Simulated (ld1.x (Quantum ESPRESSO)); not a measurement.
# A PAW potential for chromium, from input to tests

Do these settings give a usable potential? It is generated, then checked for transferability, scattering, ghosts and hardness.

Program: ld1.x (Quantum ESPRESSO) 7.5. Reference atom: PBE, scalar-relativistic, spherical and spin-unpolarised. All values are calculated.

### Step 1. The design

The settings as typed:

| Property | Result |
| --- | --- |
| element | chromium (Cr, Z = 24) |
| type | PAW |
| frozen core | [Ne] |
| valence charge | 14 |
| reference configuration | 3s2 3p6 3d5 4s1 4p0 |
| partial waves | 3s (bound): rcut 1.30, rcutus 1.40 bohr; 4s (bound): rcut 1.30, rcutus 1.40 bohr; 3p (bound): rcut 1.80, rcutus 2.00 bohr; 4p (bound, empty): rcut 1.80, rcutus 2.00 bohr; 3d (bound): rcut 1.85, rcutus 2.30 bohr; 3d channel at 4.15 Ry: rcut 1.85, rcutus 2.30 bohr |
| local potential | all-electron potential smoothed inside 1.10 bohr (lloc = -1) |
| core correction | not asked for |
| augmentation charge | PSQ, inside the norm-conserving radii |

The outer shells as boxes (Hund's rule for the drawing; the calculation is spin-unpolarised):

```
[Ne] core
3s [↑↓]
3p [↑↓][↑↓][↑↓]
3d [↑ ][↑ ][↑ ][↑ ][↑ ]
4s [↑ ]
4p [  ][  ][  ]
```

An earlier all-electron run gives the scale for the radii.

All-electron outer shells of the reference configuration (PBE, scalar-relativistic, ld1.x):

| shell | level (eV) | outermost node (bohr) | outermost maximum (bohr) |
| --- | --- | --- | --- |
| 2s | -667.15 | 0.09 | 0.24 |
| 2p | -560.70 | – | 0.20 |
| 3s | -73.99 | 0.36 | 0.78 |
| 3p | -45.44 | 0.33 | 0.80 |
| 4s | -4.01 | 1.12 | 2.74 |
| 3d | -2.91 | – | 0.84 |
| 4p | -0.99 | 1.25 | 3.94 |

### Step 2. The generation run

Input file Cr.in:

```
 &input
   title='Cr', zed=24., rel=1, dft='PBE', iswitch=3,
   config='[Ar] 3d5 4s1 4p0',
   nld=3, rlderiv=2.50, eminld=-7.0, emaxld=5.0, deld=0.02
 /
 &inputp
   pseudotype=3, lpaw=.true., tm=.true., lloc=-1, rcloc=1.10,
   nlcc=.false.,
   which_augfun='PSQ', rmatch_augfun_nc=.true.,
   file_pseudopw='Cr.UPF', file_wfcaegen='ae.wfc', file_wfcncgen='nc.wfc', file_beta='beta', file_chi='chi', file_wfcusgen='us.wfc'
 /
6
3S  1  0   2.00   0.00  1.30  1.40  0.0
4S  2  0   1.00   0.00  1.30  1.40  0.0
3P  2  1   6.00   0.00  1.80  2.00  0.0
4P  3  1   0.00   0.00  1.80  2.00  0.0
3D  3  2   5.00   0.00  1.85  2.30  0.0
3D  3  2   0.00   4.15  1.85  2.30  0.0
 &test
   configts(1)='3s2 3p6 3d5 4s1 4p0'
 /
```

The run is started by

```sh
$ ld1.x < Cr.in > Cr.out
```

Output in Cr.out (without the banner and most projector matrices):

```text
     Program LD1 v.7.5
     --------------------------- All-electron run ----------------------------

     Cr
     scalar relativistic calculation

     atomic number is 24.00
     dft =PBE   lsd =0 sic =0 latt =0  beta=0.20 tr2=1.0E-14
     Exchange-correlation= PBE
                           (   1   4   3   4   0   0   0)
     mesh =1183 r(mesh) =  99.18097 a.u. xmin = -7.00 dx = 0.01250
     1 Ry =  13.60569312 eV, c = 137.03599908

     n l     nl                  e(Ry)          e(Ha)          e(eV)
     1 0     1S 1( 2.00)      -432.2430      -216.1215     -5880.9659
     2 0     2S 1( 2.00)       -49.0343       -24.5172      -667.1462
     2 1     2P 1( 6.00)       -41.2106       -20.6053      -560.6988
     3 0     3S 1( 2.00)        -5.4382        -2.7191       -73.9910
     3 1     3P 1( 6.00)        -3.3400        -1.6700       -45.4429
     3 2     3D 1( 5.00)        -0.2141        -0.1070        -2.9129
     4 0     4S 1( 1.00)        -0.2945        -0.1473        -4.0069
     4 1     4P 1( 0.00)        -0.0727        -0.0363        -0.9885

     final scf error:  2.9E-15 reached in  30 iterations

     Etot =   -2101.058399 Ry,   -1050.529200 Ha,  -28586.355814 eV

     Ekin =    2122.324354 Ry,    1061.162177 Ha,   28875.693865 eV
     Encl =   -5013.937674 Ry,   -2506.968837 Ha,  -68218.097330 eV
     Eh   =     887.776586 Ry,     443.888293 Ha,   12078.815786 eV
     Exc  =     -97.221665 Ry,     -48.610832 Ha,   -1322.768135 eV

     normalization and overlap integrals

     s(1S/1S) =  1.000000  <r> =   0.0636  <r2> =    0.0054  r(max) =   0.0417
     s(2S/2S) =  1.000000  <r> =   0.2931  <r2> =    0.1015  r(max) =   0.2428
     s(2P/2P) =  1.000000  <r> =   0.2598  <r2> =    0.0831  r(max) =   0.1988
     s(3S/3S) =  1.000000  <r> =   0.9019  <r2> =    0.9400  r(max) =   0.7764
     s(3P/3P) =  1.000000  <r> =   0.9660  <r2> =    1.1034  r(max) =   0.7961
     s(3D/3D) =  1.000000  <r> =   1.5165  <r2> =    3.3298  r(max) =   0.8369
     s(4S/4S) =  1.000000  <r> =   3.4357  <r2> =   13.7956  r(max) =   2.7441
     s(4P/4P) =  1.000000  <r> =   5.2574  <r2> =   33.3166  r(max) =   3.9430

     ------------------------ End of All-electron run ------------------------

     --------------------- Generating PAW atomic setup --------------------

      Generating local potential from pseudized AE potential:
      Matching radius rcloc =   1.1000

      Local pseudo, rcloc= 1.102 Estimated cut-off energy=    20.44 Ry

      Computing core charge for PAW:

       r > 0.45 : true rho core
       r < 0.45 : rho core = a sin(br)/r    a=  33.74  b=   5.92

      Integrated core pseudo-charge :   3.41
      Wfc-us  3S rcutus= 1.415  Estimated cut-off energy=    26.66 Ry
      Wfc-us  4S rcutus= 1.415  Estimated cut-off energy=    53.55 Ry
      Wfc-us  3P rcutus= 2.008  Estimated cut-off energy=    21.61 Ry
      Wfc-us  4P rcutus= 2.008  Estimated cut-off energy=    41.01 Ry
      Wfc-us  3D rcutus= 2.275  Estimated cut-off energy=    22.43 Ry
      Wfc-us  3D rcutus= 2.275  Estimated cut-off energy=    24.40 Ry

     Required augmentation: PSQ   radius:    2.300000

     Q pseudized with Bessel functions
     Expected ecutrho=     149.0302 due to l1=  0   l2=  2

     Estimated PAW energy = -247.529384 Ryd

     The PAW screened D coefficients
     9.27046     3.50803     0.00000     0.00000     0.00000     0.00000
     3.50803     1.17228     0.00000     0.00000     0.00000     0.00000
     0.00000     0.00000    -2.23453     0.70242     0.00000     0.00000
     0.00000     0.00000     0.70242     0.39232     0.00000     0.00000
     0.00000     0.00000     0.00000     0.00000    -0.48021     0.26279
     0.00000     0.00000     0.00000     0.00000     0.26279     0.55471

     The PAW descreened D coefficients (US)
     3.03008     0.24263     0.00000     0.00000     0.00000     0.00000
     0.24263    -0.15410     0.00000     0.00000     0.00000     0.00000
     0.00000     0.00000     6.98915    -0.37883     0.00000     0.00000
     0.00000     0.00000    -0.37883    -2.32041     0.00000     0.00000
     0.00000     0.00000     0.00000     0.00000     5.58233     3.18120
     0.00000     0.00000     0.00000     0.00000     3.18120     1.94391

     ------------------- End of pseudopotential generation -------------------

     [... the all-electron block is printed once more ...]


     Computing logarithmic derivative in   2.49856
     Computing logarithmic derivative in   2.49856
     Computing the partial wave expansion
     R is outside the sphere for l=    0 j= 0.00
     R is outside the sphere for l=    0 j= 0.00
     R is outside the sphere for l=    1 j= 0.00
     R is outside the sphere for l=    1 j= 0.00
     R is outside the sphere for l=    2 j= 0.00
     R is outside the sphere for l=    2 j= 0.00

     ---------------------- Testing the pseudopotential ----------------------

     Cr
     scalar relativistic calculation

     atomic number is 24.00   valence charge is 14.00
     dft = SLA  PW   PBX  PBC   lsd =0 sic =0 latt =0  beta=0.20 tr2=1.0E-14
     mesh =1183 r(mesh) =  99.18097 xmin = -7.00 dx = 0.01250

     n l     nl             e AE (Ry)        e PS (Ry)    De AE-PS (Ry)
     1 0     3S   1( 2.00)       -5.43824       -5.43824        0.00000
     2 1     3P   1( 6.00)       -3.33999       -3.34000        0.00001
     3 2     3D   1( 5.00)       -0.21409       -0.21410        0.00001
     2 0     4S   1( 1.00)       -0.29450       -0.29451        0.00001
     3 1     4P   1( 0.00)       -0.07265       -0.07266        0.00001

     eps = 2.6E-15  iter =  6

     Etot =   -2101.058399 Ry,   -1050.529200 Ha,  -28586.355814 eV
     Etotps =  -247.529372 Ry,    -123.764686 Ha,   -3367.808672 eV

     Ekin =     199.436545 Ry,      99.718273 Ha,    2713.472434 eV
     Encl =    -496.976110 Ry,    -248.488055 Ha,   -6761.704439 eV
     Ehrt =     147.231890 Ry,      73.615945 Ha,    2003.191907 eV
     Ecxc =     -97.221697 Ry,     -48.610848 Ha,   -1322.768574 eV

     ---------------------- End of pseudopotential test ----------------------
```

It took 1.8 s on 1 thread of Neoverse-V2, shared host. (Generation and the later configuration tests together.)

Partial waves on a coarse radial grid (AE all-electron, PS pseudo):

```
r (bohr)    3s AE   3s PS    4s AE    4s PS
   0.115  -0.2852  0.3501   0.0695  -0.1573
   0.230  -0.5863  0.6706   0.1374  -0.2909
   0.345  -0.0846  0.9359   0.0084  -0.3823
   0.460   0.5185  1.1276  -0.1378  -0.4219
   0.575   0.9370  1.2369  -0.2255  -0.4099
   0.690   1.1374  1.2649  -0.2457  -0.3551
   0.805   1.1719  1.2220  -0.2135  -0.2716
   0.920   1.1042  1.1253  -0.1480  -0.1739
   1.035   0.9849  0.9952  -0.0653  -0.0738
   1.150   0.8474  0.8520   0.0232   0.0219
   1.265   0.7111  0.7122   0.1106   0.1107
   1.380   0.5861  0.5861   0.1924   0.1924
   1.495   0.4768  0.4768   0.2664   0.2664
   1.610   0.3840  0.3840   0.3316   0.3316
   1.725   0.3068  0.3068   0.3880   0.3880
   1.840   0.2437  0.2437   0.4358   0.4358
   1.955   0.1927  0.1927   0.4754   0.4754
   2.070   0.1517  0.1517   0.5076   0.5076
   2.185   0.1191  0.1191   0.5331   0.5331
   2.300   0.0932  0.0932   0.5526   0.5526
   2.415   0.0728  0.0728   0.5667   0.5667
   2.530   0.0568  0.0568   0.5761   0.5761
   2.645   0.0442  0.0442   0.5813   0.5813
   2.760   0.0344  0.0344   0.5828   0.5828
   2.875   0.0267  0.0267   0.5811   0.5811
   2.990   0.0207  0.0207   0.5766   0.5766
```

### Step 3. Configuration tests

Input file Cr.test.in:

```
 &input
   title='Cr', zed=24., rel=1, dft='PBE', iswitch=2,
   config='[Ar] 3d5 4s1 4p0'
 /
 &test
   file_pseudo='Cr.UPF', nconf=8,
   configts(1)='3s2 3p6 3d5 4s1 4p0',
   configts(2)='3s2 3p6 3d5 4s0 4p0',
   configts(3)='3s2 3p6 3d4 4s0 4p0',
   configts(4)='3s2 3p6 3d3 4s0 4p0',
   configts(5)='3s2 3p6 3d6 4s0 4p0',
   configts(6)='3s2 3p6 3d4 4s1 4p1',
   configts(7)='3s2 3p6 3d2 4s0 4p0',
   configts(8)='3s2 3p6 3d5.5 4s0.5 4p0'
 /
```

The run is started by

```sh
$ ld1.x < Cr.test.in > Cr.test.out
```

Cr.test.out, the pseudopotential blocks, each with the warnings that came before it:

```text
     ---------------------- Testing the pseudopotential ----------------------

     Cr
     scalar relativistic calculation

     atomic number is 24.00   valence charge is 14.00
     dft =SLA  PW   PBX  PBC   lsd =0 sic =0 latt =0  beta=0.20 tr2=1.0E-14
     mesh =1183 r(mesh) =  99.18097 xmin = -7.00 dx = 0.01250

     n l     nl             e AE (Ry)        e PS (Ry)    De AE-PS (Ry)
     1 0     3S   1( 2.00)       -5.43824       -5.43824        0.00000
     2 1     3P   1( 6.00)       -3.33999       -3.34000        0.00001
     3 2     3D   1( 5.00)       -0.21409       -0.21410        0.00001
     2 0     4S   1( 1.00)       -0.29450       -0.29451        0.00001
     3 1     4P   1( 0.00)       -0.07265       -0.07266        0.00001

     eps = 2.6E-15  iter =  6

     Etot =   -2101.058399 Ry,   -1050.529200 Ha,  -28586.355814 eV
     Etotps =  -247.529372 Ry,    -123.764686 Ha,   -3367.808672 eV

     Ekin =     199.436545 Ry,      99.718273 Ha,    2713.472434 eV
     Encl =    -496.976110 Ry,    -248.488055 Ha,   -6761.704439 eV
     Ehrt =     147.231890 Ry,      73.615945 Ha,    2003.191907 eV
     Ecxc =     -97.221697 Ry,     -48.610848 Ha,   -1322.768574 eV

     ---------------------- End of pseudopotential test ----------------------

     Warning: n=2, l=1 expected 0 nodes, found 1
     ---------------------- Testing the pseudopotential ----------------------

     Cr
     [...]
     n l     nl             e AE (Ry)        e PS (Ry)    De AE-PS (Ry)
     1 0     3S   1( 2.00)       -5.95220       -5.94667       -0.00553  !
     2 1     3P   1( 6.00)       -3.85684       -3.85189       -0.00495
     3 2     3D   1( 5.00)       -0.72577       -0.72346       -0.00230
     2 0     4S   1( 0.00)       -0.73147       -0.73320        0.00174
     3 1     4P   1( 0.00)       -0.44104       -0.44193        0.00089

     eps = 6.7E-15  iter = 13

     Etot =   -2100.551196 Ry,   -1050.275598 Ha,  -28579.454958 eV
     Etotps =  -247.021268 Ry,    -123.510634 Ha,   -3360.895562 eV
     dEtot_ae =       0.507204 Ry
     dEtot_ps =       0.508104 Ry,   Delta E=      -0.000901 Ry

     [...]
     ---------------------- End of pseudopotential test ----------------------

     ---------------------- Testing the pseudopotential ----------------------

     Cr
     [...]
     n l     nl             e AE (Ry)        e PS (Ry)    De AE-PS (Ry)
     1 0     3S   1( 2.00)       -6.99316       -7.01511        0.02195  !
     2 1     3P   1( 6.00)       -4.88474       -4.90418        0.01943  !
     3 2     3D   1( 4.00)       -1.67988       -1.69579        0.01590  !
     2 0     4S   1( 0.00)       -1.37009       -1.36985       -0.00025
     3 1     4P   1( 0.00)       -0.98872       -1.00982        0.02110  !

     eps = 7.9E-15  iter = 15

     Etot =   -2099.371357 Ry,   -1049.685678 Ha,  -28563.402430 eV
     Etotps =  -245.838499 Ry,    -122.919249 Ha,   -3344.803171 eV
     dEtot_ae =       1.687043 Ry
     dEtot_ps =       1.690873 Ry,   Delta E=      -0.003831 Ry

     [...]
     ---------------------- End of pseudopotential test ----------------------

     Warning: n=3, l=2 expected 0 nodes, found 1
     ---------------------- Testing the pseudopotential ----------------------

     Cr
     [...]
     n l     nl             e AE (Ry)        e PS (Ry)    De AE-PS (Ry)
     1 0     3S   1( 2.00)       -8.28423       -8.41321        0.12898  !
     2 1     3P   1( 6.00)       -6.15492       -6.26167        0.10674  !
     3 2     3D   1( 3.00)       -2.87533       -2.98322        0.10789  !
     2 0     4S   1( 0.00)       -2.13084       -2.14061        0.00977  !
     3 1     4P   1( 0.00)       -1.66504       -1.80285        0.13780  !

     eps = 4.0E-15  iter = 15

     Etot =   -2097.111372 Ry,   -1048.555686 Ha,  -28532.653769 eV
     Etotps =  -243.524926 Ry,    -121.762463 Ha,   -3313.325416 eV
     dEtot_ae =       3.947027 Ry
     dEtot_ps =       4.004445 Ry,   Delta E=      -0.057418 Ry

     [...]
     ---------------------- End of pseudopotential test ----------------------

     ---------------------- Testing the pseudopotential ----------------------

     Cr
     [...]
     n l     nl             e AE (Ry)        e PS (Ry)    De AE-PS (Ry)
     1 0     3S   1( 2.00)       -5.27528       -5.27233       -0.00295
     2 1     3P   1( 6.00)       -3.18328       -3.18080       -0.00248
     3 2     3D   1( 6.00)       -0.09794       -0.09897        0.00103
     2 0     4S   1( 0.00)       -0.26129       -0.26471        0.00342
     3 1     4P   1( 0.00)       -0.06238       -0.06385        0.00146

     eps = 1.9E-15  iter = 41

     Etot =   -2100.931120 Ry,   -1050.465560 Ha,  -28584.624093 eV
     Etotps =  -247.400369 Ry,    -123.700185 Ha,   -3366.053503 eV
     dEtot_ae =       0.127279 Ry
     dEtot_ps =       0.129003 Ry,   Delta E=      -0.001723 Ry

     [...]
     ---------------------- End of pseudopotential test ----------------------

     ---------------------- Testing the pseudopotential ----------------------

     Cr
     [...]
     n l     nl             e AE (Ry)        e PS (Ry)    De AE-PS (Ry)
     1 0     3S   1( 2.00)       -5.84193       -5.84892        0.00699  !
     2 1     3P   1( 6.00)       -3.73309       -3.73768        0.00460
     3 2     3D   1( 4.00)       -0.54691       -0.54930        0.00239
     2 0     4S   1( 1.00)       -0.42770       -0.42184       -0.00586  !
     3 1     4P   1( 1.00)       -0.15520       -0.15593        0.00073

     eps = 9.4E-15  iter = 20

     Etot =   -2100.800717 Ry,   -1050.400359 Ha,  -28582.849872 eV
     Etotps =  -247.270405 Ry,    -123.635202 Ha,   -3364.285245 eV
     dEtot_ae =       0.257682 Ry
     dEtot_ps =       0.258967 Ry,   Delta E=      -0.001285 Ry

     [...]
     ---------------------- End of pseudopotential test ----------------------
```

2 tests gave no usable energy difference (3s2 3p6 3d2 4s0 4p0; 3s2 3p6 3d5.5 4s0.5 4p0); the test run stopped with "negative rho".

Energies count from the reference configuration 3s2 3p6 3d5 4s1 4p0; the error is all-electron less pseudo. A star marks tests that logged a warning.

| valence configuration | charge | ΔE all-electron (eV) | error AE − PS (meV) |
| --- | --- | --- | --- |
| 3s2 3p6 3d5 4s0 4p0 * | +1 | 6.901 | -12 |
| 3s2 3p6 3d4 4s0 4p0 | +2 | 22.953 | -52 |
| 3s2 3p6 3d3 4s0 4p0 * | +3 | 53.702 | -781 |
| 3s2 3p6 3d6 4s0 4p0 | 0 | 1.732 | -23 |
| 3s2 3p6 3d4 4s1 4p1 | 0 | 3.506 | -17 |

### Step 4. Scattering by logarithmic derivatives

Taken from the files of the generation run. The phase is arctan(r·u′/u) with u = r·R, unwrapped, with energies in Ry. A pole is an energy at which the radial function vanishes at the test radius. The pseudo phase is shifted by a multiple of π to meet the all-electron one at the reference energy. Levels narrower than the energy grid can be missing from the poles. Left out: p, where the overlap operator is not positive , so their phases aren't trusted. The last column is the largest difference on the grid between −1 and +1 Ry.

```tsv
channel	radius (bohr)	reference (Ry)	poles AE	poles PS	window around the reference with phases within 0.05 rad (Ry)	largest difference near zero (rad)
s	2.50	-0.29	-5.42, 2.48	-5.42, 2.48	the whole range	0.000
d	2.50	-0.21	0.06	0.06	the whole range	0.002
```

Phases (rad) along the scan:

```
E (Ry)    d AE    d PS    s AE    s PS
 -7.00   1.422   1.422   1.406   1.406
 -6.48   1.416   1.416   1.397   1.397
 -5.96   1.409   1.410   1.383   1.383
 -5.44   1.402   1.402  -1.347  -1.348
 -4.92   1.394   1.394  -1.756  -1.756
 -4.40   1.384   1.384  -1.776  -1.776
 -3.88   1.372   1.372  -1.795  -1.795
 -3.36   1.358   1.358  -1.817  -1.817
 -2.84   1.340   1.340  -1.847  -1.847
 -2.32   1.315   1.316  -1.888  -1.888
 -1.80   1.280   1.280  -1.950  -1.950
 -1.28   1.220   1.220  -2.058  -2.058
 -0.76   1.064   1.065  -2.286  -2.286
 -0.24  -0.754  -0.754  -2.914  -2.914
  0.28  -1.714  -1.713  -3.923  -3.923
  0.80  -1.895  -1.893  -4.369  -4.369
  1.32  -2.102  -2.097  -4.545  -4.545
  1.84  -2.574  -2.563  -4.639  -4.639
  2.36  -3.627  -3.615  -4.701  -4.701
  2.88  -4.247  -4.245  -4.748  -4.748
  3.40  -4.473  -4.472  -4.790  -4.790
  3.92  -4.583  -4.583  -4.833  -4.832
  4.44  -4.652  -4.652  -4.883  -4.881
  4.96  -4.702  -4.701  -4.949  -4.947
```

### Step 5. Cutoff and ghost test in a Bessel basis

This step uses the generator's waves and projectors in a separate script. Basis: spherical Bessel functions vanishing at 20 bohr, q² up to the cutoff; potential fixed at the reference.

No cutoffs are read. The overlap operator is not positive in p (lowest eigenvalue -2.449), so the test is not defined there. The ghost test is not conclusive.

### Step 6. Results

| quantity | value |
| --- | --- |
| cutoffs | not determined |
| bound ghosts | not determined |
| largest test error (AE − PS) | -781 meV, for 3s2 3p6 3d3 4s0 4p0 (one of 2 tests with a warning) (2 tests unsolved) |
| largest phase difference near zero energy, channels read | 0.002 rad |
| lowest eigenvalue of the overlap (Bessel basis) | -2.449 (p) |
| density cutoff estimated by the generator | 149 Ry |

What this shows: The overlap operator is not positive definite in p, so a plane-wave run would break down once the basis is large enough. By total energies transferability is poor: the largest error is 781 meV on 53.7 eV, for 3s2 3p6 3d3 4s0 4p0. That test lies far up in energy; among those under 40 eV, nearer to bonding, the largest error is 52 meV. The test run broke off, so later configurations gave nothing; the verdict rests on few tests. No cutoffs are read. Ghosts could not be judged. Near zero energy the phases of the channels with partial waves that could be evaluated agree within 0.002 rad.
